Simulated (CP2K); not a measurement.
# C2H2BClO (SMILES C#CB(O)Cl) at GFN1-xTB

Aim: the vertical singlet–triplet gap of C2H2BClO at GFN1-xTB, from 2 runs. 

Program for the calculation: CP2K 2026.2.

1 further run of the same task is left out (it didn't finish).

## Step 1: Starting point

C2H2BClO has 7 atoms, charge 0, and is taken as a singlet. As SMILES, `C#CB(O)Cl`. Geometry: relaxed at GFN2-xTB. This is one conformer, not always the lowest.

Bond lengths: C1–C2 1.203 Å, C2–B3 1.518 Å, B3–O4 1.328 Å, B3–Cl5 1.760 Å, C1–H6 1.051 Å, O4–H7 0.958 Å. Angles: C1–C2–B3 177.7°, C2–B3–O4 121.2°, C2–B3–Cl5 118.0°, O4–B3–Cl5 120.8°, C2–C1–H6 179.6°, B3–O4–H7 118.0°.

## Step 2: The energy at GFN1-xTB

File mol.inp:

```
&GLOBAL
    PROJECT_NAME mol
    RUN_TYPE ENERGY
    PRINT_LEVEL MEDIUM
&END
&FORCE_EVAL
    METHOD QUICKSTEP
    &DFT
        CHARGE 0
        MULTIPLICITY 1
        &QS
            METHOD XTB
            EPS_DEFAULT 1.0E-10
            &XTB
                GFN_TYPE 1
                CHECK_ATOMIC_CHARGES F
            &END
        &END
        &POISSON
            PERIODIC NONE
            POISSON_SOLVER ANALYTIC
        &END
        &SCF
            SCF_GUESS ATOMIC
            EPS_SCF 1.0E-06
            MAX_SCF 150
            ADDED_MOS 2
            &DIAGONALIZATION
                ALGORITHM STANDARD
            &END
            &MIXING
                METHOD DIRECT_P_MIXING
                ALPHA 0.4
            &END
        &END
        &PRINT
            &MOMENTS
                PERIODIC F
                REFERENCE COM
                MAX_MOMENT 1
            &END
            &MO ON
                ENERGIES T
                OCCUPATION_NUMBERS T
                NDIGITS 6
                &EACH
                    QS_SCF 0
                &END
                ADD_LAST NUMERIC
            &END
            &HIRSHFELD OFF
            &END
        &END
    &END
    &SUBSYS
        &CELL
            ABC [angstrom] 11 9.3 13.4
            PERIODIC NONE
        &END
        &COORD
            UNIT bohr
            C     -1.3625681     0.0447298     3.5875884
            C     -0.5182574     0.0461093     1.4775769
            B      0.6438486     0.0937115    -1.1456654
            O     -0.5369279    -0.9279500    -3.1099034
            Cl     3.6137611     1.5461928    -1.5097778
            H     -2.1146224     0.0459959     5.4266320
            H      0.2747851    -0.8487894    -4.7264507
        &END
        &TOPOLOGY
            &CENTER_COORDINATES
            &END
        &END
    &END
&END
```

Launch:

```bash
OMP_NUM_THREADS=1 cp2k.psmp mol.inp > mol.out
```

The program printed:

```text
CP2K| version string:                                       CP2K version 2026.2
[...]
 GLOBAL| Method name                                                        CP2K
[...]
 GLOBAL| Run type                                                         ENERGY
[...]
                             - Atoms:                                          7
[...]
                             - Spherical basis functions:                     29
[...]
 Number of electrons:                                                         26
[...]
     1 P_Mix/Diag. 0.40E+00    0.0     0.68944584       -15.5939586581 -1.56E+01
[...]
    13 DIIS/Diag.  0.58E-06    0.0     0.00000035       -15.6856279589 -1.38E-12
  *** SCF run converged in    13 steps ***
[...]
 TB_DIPOLE| Moment [Debye]         -0.49645261      -0.36570719      -0.52872995
 TB_DIPOLE| Derivative [a.u.]       0.00000000       0.00000000       0.00000000
[...]
 ENERGY| Total FORCE_EVAL ( QS ) energy [hartree]            -15.685627958861414
[...]
```

Run time: 0.28 s. Hardware: 1 thread of Arm Neoverse V2, shared host.

## Step 3: The triplet at the same level

File job.inp:

```
&GLOBAL
   PROJECT job
   RUN_TYPE ENERGY
   PRINT_LEVEL MEDIUM
&END GLOBAL
&FORCE_EVAL
   METHOD Quickstep
   &DFT
      MULTIPLICITY 3
      UKS T
      ! Quickstep
      &QS
         METHOD XTB
         EPS_DEFAULT 1.0E-10
         &XTB
            GFN_TYPE 1
            CHECK_ATOMIC_CHARGES F
         &END XTB
      &END QS
      ! isolated system
      &POISSON
         PERIODIC NONE
         POISSON_SOLVER ANALYTIC
      &END POISSON
      ! SCF settings
      &SCF
         SCF_GUESS ATOMIC
         EPS_SCF 1.0E-06
         MAX_SCF 50
         &OT
            MINIMIZER DIIS
            PRECONDITIONER FULL_ALL
         &END OT
         &OUTER_SCF
            EPS_SCF 1.0E-06
            MAX_SCF 8
         &END OUTER_SCF
      &END SCF
      ! extra output
      &PRINT
         &MOMENTS
            PERIODIC F
            REFERENCE COM
            MAX_MOMENT 1
         &END MOMENTS
         &MO_CUBES
            NLUMO 5
            NHOMO -1
            WRITE_CUBE F
         &END MO_CUBES
         &HIRSHFELD OFF
         &END HIRSHFELD
      &END PRINT
   &END DFT
   &SUBSYS
      &CELL
         ABC 11 9.3 13.4
         PERIODIC NONE
      &END CELL
      &COORD
         UNIT bohr
         C     -1.3625681     0.0447298     3.5875884
         C     -0.5182574     0.0461093     1.4775769
         B      0.6438486     0.0937115    -1.1456654
         O     -0.5369279    -0.9279500    -3.1099034
         Cl     3.6137611     1.5461928    -1.5097778
         H     -2.1146224     0.0459959     5.4266320
         H      0.2747851    -0.8487894    -4.7264507
      &END COORD
      &TOPOLOGY
         &CENTER_COORDINATES
         &END CENTER_COORDINATES
      &END TOPOLOGY
   &END SUBSYS
&END FORCE_EVAL
```

Launch:

```bash
OMP_NUM_THREADS=1 cp2k.psmp -i job.inp -o job.out
```

The program printed:

```text
CP2K| version string:                                       CP2K version 2026.2
[...]
 GLOBAL| Method name                                                        CP2K
[...]
 GLOBAL| Run type                                                         ENERGY
[...]
                             - Atoms:                                          7
[...]
                             - Spherical basis functions:                     29
[...]
 Number of electrons:                                                         14
[...]
     1 OT DIIS     0.15E+00    0.0     0.03098738       -15.4159765058 -1.54E+01
[...]
    15 OT DIIS     0.15E+00    0.0     0.00000060       -15.4873097597 -5.08E-10
  *** SCF run converged in    15 steps ***
[...]
 TB_DIPOLE| Moment [Debye]          0.69555209       0.32008885      -0.18834970
 TB_DIPOLE| Derivative [a.u.]       0.00000000       0.00000000       0.00000000
[...]
 ENERGY| Total FORCE_EVAL ( QS ) energy [hartree]            -15.487309759664113
[...]
```

Wall time 0.46 s (1 thread of Arm Neoverse V2, shared host).

## Step 4: Results

At GFN1-xTB:

| quantity | value |
| --- | --- |
| singlet: total energy | -15.68563 Eh |
| singlet: dipole moment (from atomic charges alone) | 0.81 D |
| singlet: HOMO energy | -12.53 eV |
| singlet: LUMO energy | -7.36 eV |
| singlet: HOMO–LUMO gap | 5.17 eV |
| singlet: dispersion energy | -5.64 kJ/mol |
| triplet: total energy | -15.48731 Eh |
| triplet: dipole moment (from atomic charges alone) | 0.79 D |
| triplet: HOMO energy (highest over α and β) | -6.94 eV |
| triplet: dispersion energy | -5.64 kJ/mol |
| vertical energy of the triplet above the singlet | 5.397 eV |

The method runs without spin polarisation, so open shells lack the exchange term that lowers high spin: such gaps come out too high and can have the wrong sign. At this shape the triplet lies 5.40 eV (521 kJ/mol) above the singlet. The dipole (singlet) comes from point charges on the atoms alone, without atomic dipoles, so it is partial. The dipole (triplet) comes from point charges on the atoms alone, without atomic dipoles, so it is partial.
